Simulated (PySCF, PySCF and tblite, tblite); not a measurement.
**C₅H₄O₃: conformers and averaged spectra**

Which conformers does C₅H₄O₃ (`O=C(O)c1ccco1`) populate, and what do their averaged NMR parameters look like?

Computed with tblite 0.8.0 (tight binding) and PySCF 2.14.0 (DFT, with response routines of our own); each step states its level. Atoms count from 0 throughout.

## 1. The molecule as given

12 atoms, charge 0, multiplicity 1; geometry from: MMFF94s geometry.

Bonds of the start (Å): C1–C3 1.44, C1–O2 1.35, C3–C4 1.39, C3–O7 1.36, C4–C5 1.42, C4–H9 1.08, C5–C6 1.38, C5–H10 1.08, C6–H11 1.08, C6–O7 1.36, O0–C1 1.24, O2–H8 0.97.

## 2. GFN2-xTB relaxation, conformer 1

What the job is given:

```
{"job": {"xc": "GFN2-xTB", "basis": "xTB", "kind": "relax"}, "charge": 0, "multiplicity": 1}
O      2.255800    -1.122300     0.974500
C      1.705400    -0.285100     0.244700
O      2.473100     0.556100    -0.476000
C      0.298600    -0.070900     0.058400
C     -0.790000    -0.727700     0.632200
C     -1.954100    -0.115500     0.088800
C     -1.503600     0.871500    -0.763000
O     -0.141400     0.905000    -0.778400
H      3.385700     0.301900    -0.254700
H     -0.742000    -1.543600     1.337100
H     -2.984100    -0.361400     0.298700
H     -2.002200     1.591200    -1.388400
```

Command:

```sh
OMP_NUM_THREADS=1 python ens_run.py task.json out
```

This one command runs the whole study; its stages follow in the order run.

Standard output:

```text
step      E/eV     max force
  0    -678.42962    2.319
  1    -678.47507    2.706
  2    -678.52161    0.537
  3    -678.53129    0.409
  4    -678.54177    0.277
  5    -678.54658    0.212
  6    -678.55097    0.140
  7    -678.55336    0.105
  8    -678.55418    0.072
  9    -678.55461    0.059
 10    -678.55492    0.053
 11    -678.55506    0.040
 12    -678.55506    0.040
 13    -678.55511    0.030
 14    -678.55517    0.019
 15    -678.55518    0.021
 16    -678.55520    0.012
 17    -678.55521    0.011
 18    -678.55522    0.010
 19    -678.55523    0.008
 20    -678.55524    0.007
 21    -678.55524    0.007
 22    -678.55525    0.007
 23    -678.55525    0.007
 24    -678.55526    0.007
 25    -678.55526    0.006
 26    -678.55527    0.008
 27    -678.55527    0.008
 28    -678.55528    0.009
 29    -678.55529    0.009
 30    -678.55529    0.005
 31    -678.55529    0.002
```

Relaxing gained 0.126 eV and moved the atoms by 0.04 Å on average (rms).

GFN2-xTB relaxation, conformer 2:

What the job is given:

```
{"job": {"xc": "GFN2-xTB", "basis": "xTB", "kind": "relax"}, "charge": 0, "multiplicity": 1}
O      2.302200    -1.480500    -0.384700
C      1.697700    -0.447700    -0.087100
O      2.416000     0.636400     0.307500
C      0.286100    -0.193800    -0.063300
C     -0.459800     0.915900     0.282900
C     -1.825700     0.569200     0.104500
C     -1.829000    -0.734400    -0.318900
O     -0.556800    -1.209100    -0.412300
H      3.338100     0.325100     0.242900
H     -0.060000     1.866800     0.603200
H     -2.690900     1.191800     0.270900
H     -2.616600    -1.440300    -0.571500
```

Standard output:

```text
step      E/eV     max force
  0    -678.41250    2.179
  1    -678.46043    2.557
  2    -678.50007    0.506
  3    -678.51045    0.433
  4    -678.52395    0.263
  5    -678.52853    0.201
  6    -678.53239    0.133
  7    -678.53430    0.101
  8    -678.53525    0.074
  9    -678.53575    0.056
 10    -678.53608    0.042
 11    -678.53628    0.038
 12    -678.53628    0.038
 13    -678.53636    0.027
 14    -678.53655    0.032
 15    -678.53662    0.037
 16    -678.53673    0.036
 17    -678.53690    0.053
 18    -678.53712    0.069
 19    -678.53737    0.053
 20    -678.53756    0.045
 21    -678.53768    0.030
 22    -678.53780    0.033
 23    -678.53790    0.027
 24    -678.53794    0.016
 25    -678.53796    0.009
 26    -678.53796    0.007
 27    -678.53797    0.008
 28    -678.53797    0.006
 29    -678.53798    0.006
 30    -678.53798    0.004
 31    -678.53798    0.004
```

Gain 0.125 eV; displacement 0.05 Å root mean square.

## 3. DFT optimisation, start 1: PBE0-D3(BJ)/def2-SVP

What the job is given:

```
{"job": {"kind": "geom", "xc": "PBE0", "basis": "def2-SVP", "d3": "d3bj", "grid": 1, "maxiter": 40}, "charge": 0, "multiplicity": 1}
O      2.168616    -1.137930     0.989743
C      1.712685    -0.294162     0.257570
O      2.479331     0.537831    -0.460714
C      0.284341    -0.067637     0.057116
C     -0.762528    -0.301300     0.919421
C     -1.925858     0.090937     0.232046
C     -1.503973     0.531901    -0.991130
O     -0.180567     0.440496    -1.104614
H      3.328893     0.113810    -0.657927
H     -0.683171    -0.701567     1.908632
H     -2.933689     0.052980     0.590573
H     -2.044743     0.920642    -1.832166
```

Standard output:

```text
step      E/eV     max force
  0    -11369.98731   0.8182
  1    -11370.10888   1.3190
  2    -11370.12678   1.3899
  3    -11370.13621   1.2046
  4    -11370.14474   1.6629
  5    -11370.15850   0.8551
  6    -11370.18101   0.6329
  7    -11370.19287   0.4827
  8    -11370.19833   0.4032
  9    -11370.20480   0.4958
 10    -11370.20676   0.2192
 11    -11370.20778   0.2226
 12    -11370.20793   0.1090
 13    -11370.20839   0.0700
 14    -11370.20851   0.0545
 15    -11370.20866   0.0600
 16    -11370.20872   0.0290
 17    -11370.20874   0.0135
```

Wall time 1.9 min (1 thread of Arm Neoverse V1, shared host); peak memory 0.48 GiB.

The energy fell by 0.221 eV, and the atoms moved 0.20 Å (root mean square).

## 4. DFT optimisation, start 2: PBE0-D3(BJ)/def2-SVP

What the job is given:

```
{"job": {"kind": "geom", "xc": "PBE0", "basis": "def2-SVP", "d3": "d3bj", "grid": 1, "maxiter": 40}, "charge": 0, "multiplicity": 1}
O      2.248921    -1.496560    -0.396190
C      1.708048    -0.467809    -0.083617
O      2.393417     0.625548     0.300537
C      0.266700    -0.226880    -0.064686
C     -0.449531     0.936302    -0.233235
C     -1.804848     0.577848    -0.115728
C     -1.813757    -0.769966     0.114196
O     -0.576916    -1.259320     0.146295
H      3.268693     0.619505    -0.118194
H     -0.039905     1.907771    -0.416510
H     -2.654395     1.224901    -0.190227
H     -2.621277    -1.459945     0.264781
```

Standard output:

```text
step      E/eV     max force
  0    -11369.99046   0.8352
  1    -11370.11041   1.2875
  2    -11370.12711   1.3184
  3    -11370.13579   1.3352
  4    -11370.13480   1.9116
  5    -11370.15723   0.8679
  6    -11370.17267   0.7803
  7    -11370.18574   0.3663
  8    -11370.19029   0.3906
  9    -11370.19572   0.3254
 10    -11370.20036   0.1699
 11    -11370.20138   0.2367
 12    -11370.20183   0.0388
 13    -11370.20210   0.0981
 14    -11370.20214   0.1271
 15    -11370.20249   0.0798
 16    -11370.20259   0.0197
```

Run time: 1.8 min. Hardware: 1 thread of Arm Neoverse V1, shared host; peak memory 0.49 GiB.

Relaxing gained 0.212 eV and moved the atoms by 0.22 Å on average (rms).

## 5. Shieldings, conformer 1: wB97X-D/pcSseg-1 in chloroform

What the job is given:

```
{"job": {"xc": "wB97X-D", "basis": "pcSseg-1", "solvent": "chloroform", "kind": "nmr", "pop": true}, "charge": 0, "multiplicity": 1}
O      2.196347    -0.771871     1.217030
C      1.720315    -0.244015     0.242984
O      2.449953     0.220484    -0.776812
C      0.281645    -0.044177     0.059316
C     -0.758892    -0.375790     0.887199
C     -1.939812     0.050654     0.220291
C     -1.519548     0.605573    -0.957881
O     -0.185578     0.551910    -1.061201
H      3.373331     0.034563    -0.548632
H     -0.663337    -0.865250     1.853345
H     -2.967705    -0.039351     0.563992
H     -2.047380     1.063270    -1.791082
```

Standard output:

```text
coarse grid: 11168 points
cycle   1  E = -418.1488928480  dE =  2.021e+00  |g| = 1.038e+00  |ddm| = 3.370e+00
cycle   2  E = -418.0530605509  dE =  9.583e-02  |g| = 1.334e+00  |ddm| = 1.718e+00
cycle   3  E = -418.3497185933  dE = -2.967e-01  |g| = 1.327e-01  |ddm| = 1.008e+00
cycle   4  E = -418.3521239432  dE = -2.405e-03  |g| = 7.215e-02  |ddm| = 1.210e-01
cycle   5  E = -418.3530157300  dE = -8.918e-04  |g| = 1.050e-02  |ddm| = 5.151e-02
cycle   6  E = -418.3530440880  dE = -2.836e-05  |g| = 5.459e-03  |ddm| = 1.501e-02
cycle   7  E = -418.3530514101  dE = -7.322e-06  |g| = 1.374e-03  |ddm| = 5.335e-03
final grid: 111152 points
cycle   8  E = -418.4293730532  dE = -1.504e-04  |g| = 4.244e-03  |ddm| = 3.972e-02
cycle   9  E = -418.4293753015  dE = -2.248e-06  |g| = 3.918e-03  |ddm| = 7.305e-03
cycle  10  E = -418.4293780763  dE = -2.775e-06  |g| = 8.767e-04  |ddm| = 3.026e-03
cycle  11  E = -418.4293782614  dE = -1.850e-07  |g| = 4.535e-04  |ddm| = 1.097e-03
cycle  12  E = -418.4293783042  dE = -4.283e-08  |g| = 8.145e-05  |ddm| = 4.866e-04
cycle  13  E = -418.4293783079  dE = -3.689e-09  |g| = 5.107e-05  |ddm| = 1.637e-04
cycle  14  E = -418.4293783086  dE = -7.464e-10  |g| = 1.885e-05  |ddm| = 7.752e-05
converged SCF energy = -418.4293783086

GIAO shielding tensors (ppm)
atom      isotropic    diamagn.    paramagn.     s11        s22        s33       span
  0 O      -40.652     403.755    -444.407   -221.209   -176.187    275.439    496.648
  1 C       20.507     244.682    -224.175    -72.706     56.789     77.438    150.144
  2 O      136.649     391.034    -254.385     -9.243    169.489    249.702    258.945
  3 C       36.458     255.929    -219.471    -31.893     45.760     95.507    127.400
  4 C       54.471     252.480    -198.009    -37.147     36.348    164.212    201.359
  5 C       65.696     256.835    -191.139    -19.818     57.641    159.265    179.083
  6 C       30.426     250.834    -220.408    -54.423     39.436    106.264    160.687
  7 O       34.010     397.706    -363.696   -118.255    -36.333    256.618    374.873
  8 H       24.896      27.646      -2.750     20.681     20.848     33.158     12.478
  9 H       23.563      31.635      -8.072     21.096     23.644     25.948      4.852
 10 H       24.438      29.895      -5.457     22.230     25.159     25.925      3.696
 11 H       23.639      28.691      -5.051     20.350     24.993     25.575      5.225
```

Wall time 19 s (1 thread of Arm Neoverse V1, shared host); peak memory 0.93 GiB.

This run: HOMO -9.00 eV, LUMO 0.39 eV; dipole 2.50 D.

## 6. Single-point energy, conformer 1: CAM-B3LYP/def2-TZVP in chloroform

The job, as its differences from that of step 5:

```diff
@@ -1,2 +1,2 @@
-{"job": {"xc": "wB97X-D", "basis": "pcSseg-1", "solvent": "chloroform", "kind": "nmr", "pop": true}, "charge": 0, "multiplicity": 1}
+{"job": {"xc": "CAM-B3LYP", "basis": "def2-TZVP", "solvent": "chloroform", "kind": "sp"}, "charge": 0, "multiplicity": 1}
 O      2.196347    -0.771871     1.217030
```

Standard output:

```text
coarse grid: 11168 points
cycle   1  E = -418.4090486602  dE =  1.958e+00  |g| = 1.056e+00  |ddm| = 3.047e+00
cycle   2  E = -418.2296163898  dE =  1.794e-01  |g| = 1.511e+00  |ddm| = 2.629e+00
cycle   3  E = -418.6070261229  dE = -3.774e-01  |g| = 1.612e-01  |ddm| = 1.752e+00
cycle   4  E = -418.6104371177  dE = -3.411e-03  |g| = 8.631e-02  |ddm| = 1.791e-01
cycle   5  E = -418.6116500015  dE = -1.213e-03  |g| = 1.207e-02  |ddm| = 7.581e-02
cycle   6  E = -418.6116783726  dE = -2.837e-05  |g| = 6.307e-03  |ddm| = 1.534e-02
cycle   7  E = -418.6116870325  dE = -8.660e-06  |g| = 1.609e-03  |ddm| = 6.723e-03
final grid: 111152 points
cycle   8  E = -418.6070554402  dE = -4.342e-05  |g| = 4.376e-03  |ddm| = 5.172e-02
cycle   9  E = -418.6070532888  dE =  2.151e-06  |g| = 5.722e-03  |ddm| = 6.341e-03
cycle  10  E = -418.6070591392  dE = -5.850e-06  |g| = 6.051e-04  |ddm| = 3.948e-03
cycle  11  E = -418.6070592044  dE = -6.519e-08  |g| = 2.386e-04  |ddm| = 5.520e-04
cycle  12  E = -418.6070592180  dE = -1.361e-08  |g| = 9.064e-05  |ddm| = 5.096e-04
cycle  13  E = -418.6070592200  dE = -1.980e-09  |g| = 4.098e-05  |ddm| = 1.097e-04
cycle  14  E = -418.6070592206  dE = -5.479e-10  |g| = 1.134e-05  |ddm| = 1.151e-04
converged SCF energy = -418.6070592206
```

Run time: 20 s. Hardware: 1 thread of Arm Neoverse V1, shared host; peak memory 1.1 GiB.

Key values: HOMO -8.36 eV, LUMO -0.25 eV; dipole 2.60 D.

## 7. Shieldings, conformer 2: wB97X-D/pcSseg-1 in chloroform

What the job is given:

```
{"job": {"xc": "wB97X-D", "basis": "pcSseg-1", "solvent": "chloroform", "kind": "nmr", "pop": false}, "charge": 0, "multiplicity": 1}
O      2.221297    -1.521826     0.031189
C      1.709707    -0.436475    -0.057946
O      2.407599     0.705247    -0.170414
C      0.268728    -0.175380    -0.057079
C     -0.466942     0.979179    -0.137600
C     -1.829956     0.578168    -0.080681
C     -1.808177    -0.785692     0.029553
O     -0.551384    -1.243055     0.044460
H      3.341914     0.449768    -0.156982
H     -0.062574     1.984494    -0.225460
H     -2.712783     1.212301    -0.115686
H     -2.592279    -1.535336     0.104068
```

Standard output:

```text
coarse grid: 11168 points
cycle   1  E = -418.1483799074  dE =  2.023e+00  |g| = 1.038e+00  |ddm| = 3.377e+00
cycle   2  E = -418.0493264201  dE =  9.905e-02  |g| = 1.342e+00  |ddm| = 1.574e+00
cycle   3  E = -418.3489492710  dE = -2.996e-01  |g| = 1.358e-01  |ddm| = 9.161e-01
cycle   4  E = -418.3515420259  dE = -2.593e-03  |g| = 7.221e-02  |ddm| = 1.209e-01
cycle   5  E = -418.3524446168  dE = -9.026e-04  |g| = 9.826e-03  |ddm| = 5.127e-02
cycle   6  E = -418.3524723735  dE = -2.776e-05  |g| = 4.450e-03  |ddm| = 1.471e-02
cycle   7  E = -418.3524777704  dE = -5.397e-06  |g| = 1.166e-03  |ddm| = 4.841e-03
final grid: 111152 points
cycle   8  E = -418.4293119458  dE = -1.373e-04  |g| = 3.904e-03  |ddm| = 4.118e-02
cycle   9  E = -418.4293139954  dE = -2.050e-06  |g| = 3.300e-03  |ddm| = 7.091e-03
cycle  10  E = -418.4293158260  dE = -1.831e-06  |g| = 8.938e-04  |ddm| = 2.354e-03
cycle  11  E = -418.4293160071  dE = -1.811e-07  |g| = 3.700e-04  |ddm| = 1.096e-03
cycle  12  E = -418.4293160356  dE = -2.847e-08  |g| = 7.995e-05  |ddm| = 3.664e-04
cycle  13  E = -418.4293160392  dE = -3.613e-09  |g| = 5.055e-05  |ddm| = 1.510e-04
cycle  14  E = -418.4293160401  dE = -8.903e-10  |g| = 1.752e-05  |ddm| = 8.600e-05
converged SCF energy = -418.4293160401

GIAO shielding tensors (ppm)
atom      isotropic    diamagn.    paramagn.     s11        s22        s33       span
  0 O      -45.535     401.761    -447.296   -250.154   -181.928    295.477    545.631
  1 C       21.142     246.288    -225.147    -74.967     61.674     76.717    151.684
  2 O      139.193     392.726    -253.533     -6.302    159.285    264.595    270.898
  3 C       37.507     254.678    -217.171    -24.644     39.821     97.344    121.988
  4 C       56.215     252.278    -196.062    -29.912     36.125    162.434    192.345
  5 C       66.137     256.497    -190.360    -19.068     59.036    158.442    177.510
  6 C       29.583     251.071    -221.488    -55.858     36.803    107.805    163.662
  7 O       31.208     397.268    -366.060   -119.422    -45.223    258.269    377.692
  8 H       25.028      28.046      -3.018     20.683     20.932     33.469     12.786
  9 H       23.733      31.334      -7.600     21.184     23.844     26.172      4.988
 10 H       24.474      29.804      -5.330     22.251     25.187     25.983      3.732
 11 H       23.543      28.598      -5.055     20.299     24.982     25.347      5.048
```

Wall time 17 s (1 thread of Arm Neoverse V1, shared host); peak memory 0.94 GiB.

In short: HOMO -9.01 eV, LUMO 0.40 eV; dipole 3.38 D.

(Continued in part 2 of 2.)
